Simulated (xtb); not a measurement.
# BSiH5SO (SMILES B[SiH](O)S): GFN2-xTB (ALPB benzaldehyde, reference state bar1M)

Aim: the charge distribution of BSiH5SO. 

The calculation is run with xtb 6.7.1.

4 further runs of the same task are left out: 4 set aside as unsound or not needed.

## 1. The system as given

BSiH5SO has 9 atoms, charge 0, and is taken as a singlet. SMILES: `B[SiH](O)S`. The shape was relaxed beforehand at GFN2-xTB. This is one conformer, not always the lowest.

Bond lengths: B1–Si2 1.941 Å, Si2–O3 1.625 Å, Si2–S4 2.207 Å, B1–H5 1.170 Å, B1–H6 1.167 Å, Si2–H7 1.470 Å, O3–H8 0.955 Å, S4–H9 1.321 Å. Some angles: B1–Si2–O3 111.7°, B1–Si2–S4 103.2°, O3–Si2–S4 105.7°, B1–Si2–H7 124.7°, O3–Si2–H7 108.0°, S4–Si2–H7 101.4°, Si2–B1–H5 120.6°, Si2–B1–H6 121.9°, Si2–O3–H8 123.0°, Si2–S4–H9 96.3°.

## 2. Energy and one-electron properties at GFN2-xTB (ALPB benzaldehyde, reference state bar1M)

mol.coord

```
$coord
     -0.829325207053      2.874840353393      0.133830404146  b
      0.863774914305     -0.366663559961      0.417289322840  si
      0.330154051233     -1.691550545936      3.136435140825  o
     -1.119360372661     -2.724909482665     -2.392827910785  s
     -0.310217440619      4.277054932388     -1.494244241264  h
     -2.529379520550      3.418590148493      1.430239217423  h
      3.520408592088     -0.826736282263     -0.254451622681  h
      0.442328193991     -3.472655212919      3.401790483245  h
     -0.201520393930     -1.575502464623     -4.410375110480  h
$end
```

The run is started by

```sh
$ xtb mol.coord --alpb benzaldehyde bar1M --molden --ceh > mol.out
```

The program printed:

```text
* xtb version 6.7.1
[...]
      * Solvation model:               ALPB
        Solvent                        benzaldehyde
[...]
        Solvent mass                       1.0612E+02 g/mol
[...]
          :  # basis functions                  33          :
[...]
          :  # electrons                        24          :
[...]
          :  Hamiltonian                  GFN2-xTB          :
[...]
          :  net charge                          0          :
          :  unpaired electrons                  0          :
[...]
   *** convergence criteria satisfied after 14 iterations ***
[...]
         ::                     SUMMARY                     ::
         :::::::::::::::::::::::::::::::::::::::::::::::::::::
         :: total energy             -12.876773493926 Eh    ::
         :: total w/o Gsasa/hb       -12.872526606639 Eh    ::
         :: gradient norm              0.004953640271 Eh/a0 ::
         :: HOMO-LUMO gap              1.951780553192 eV    ::
         ::.................................................::
         :: SCC energy               -12.965593184895 Eh    ::
         :: -> isotropic ES            0.060590428848 Eh    ::
         :: -> anisotropic ES          0.000864176404 Eh    ::
         :: -> anisotropic XC         -0.002030576759 Eh    ::
         :: -> dispersion             -0.005157309465 Eh    ::
         :: -> Gsolv                  -0.006270692846 Eh    ::
         ::    -> Gelec               -0.002023805559 Eh    ::
         ::    -> Gsasa               -0.008385720313 Eh    ::
         ::    -> Ghb                 -0.001153235477 Eh    ::
         ::    -> Gshift               0.005292068504 Eh    ::
[...]
        12        2.0000           -0.3691250             -10.0444 (HOMO)
        13                         -0.2973984              -8.0926 (LUMO)
[...]
     #   Z          covCN         q      C6AA      α(0)
     1   5 b        2.821     0.183    18.508     7.186
     2  14 si       3.499     0.513   100.301    19.383
     3   8 o        1.576    -0.476    22.438     6.392
     4  16 s        1.791    -0.481   162.625    21.464
     5   1 h        0.939    -0.083     4.995     3.494
     6   1 h        0.940    -0.064     4.441     3.295
     7   1 h        0.916    -0.073     4.717     3.397
     8   1 h        0.808     0.332     0.633     1.249
     9   1 h        0.923     0.150     1.392     1.845
[...]
     #   Z sym  total        # sym  WBO       # sym  WBO       # sym  WBO
 ---------------------------------------------------------------------------
     1   5 b    3.072 --     5 h    0.995     6 h    0.989     2 si   0.891
                             4 s    0.110
     2  14 si   3.850 --     3 o    1.231     1 b    0.891     7 h    0.877
                             4 s    0.818
     3   8 o    2.195 --     2 si   1.231     8 h    0.865
     4  16 s    1.957 --     9 h    0.967     2 si   0.818     1 b    0.110
     5   1 h    0.993 --     1 b    0.995
     6   1 h    0.996 --     1 b    0.989
     7   1 h    0.995 --     2 si   0.877
     8   1 h    0.890 --     3 o    0.865
     9   1 h    0.978 --     4 s    0.967
 ---------------------------------------------------------------------------
[...]
molecular dipole:
                 x           y           z       tot (Debye)
 q only:        0.718       0.555       0.414
   full:        0.685       0.665       0.334       2.571
molecular quadrupole (traceless):
[...]
          | TOTAL ENERGY              -12.876773493926 Eh   |
          | GRADIENT NORM               0.004953640271 Eh/α |
          | HOMO-LUMO GAP               1.951780553192 eV   |
           -------------------------------------------------
[...]
```

Standard error:

```text
normal termination of xtb
```

It took 0.051 s on 1 thread of Intel Xeon Platinum 8488C (Sapphire Rapids), shared host.

Atomic charges (e):

| atom | Mulliken | Ceh |
| --- | --- | --- |
| B1 | +0.183 | +0.194 |
| Si2 | +0.513 | +0.293 |
| O3 | -0.476 | -0.286 |
| S4 | -0.481 | -0.180 |
| H5 | -0.083 | -0.076 |
| H6 | -0.064 | -0.090 |
| H7 | -0.073 | -0.099 |
| H8 | +0.332 | +0.166 |
| H9 | +0.150 | +0.078 |

## 3. Outcome

Level: GFN2-xTB (ALPB benzaldehyde, reference state bar1M).

```
                      quantity          value
                  total energy   -12.87677 Eh
                 dipole moment         2.57 D
                   HOMO energy      -10.04 eV
                   LUMO energy       -8.09 eV
                 HOMO–LUMO gap        1.95 eV
             dispersion energy  -13.54 kJ/mol
    solvent term in the energy   -16.5 kJ/mol
mean polarisability (D4 model)     67.7 bohr³
```

Mulliken charges run from -0.48 on S4 to +0.51 on Si2.
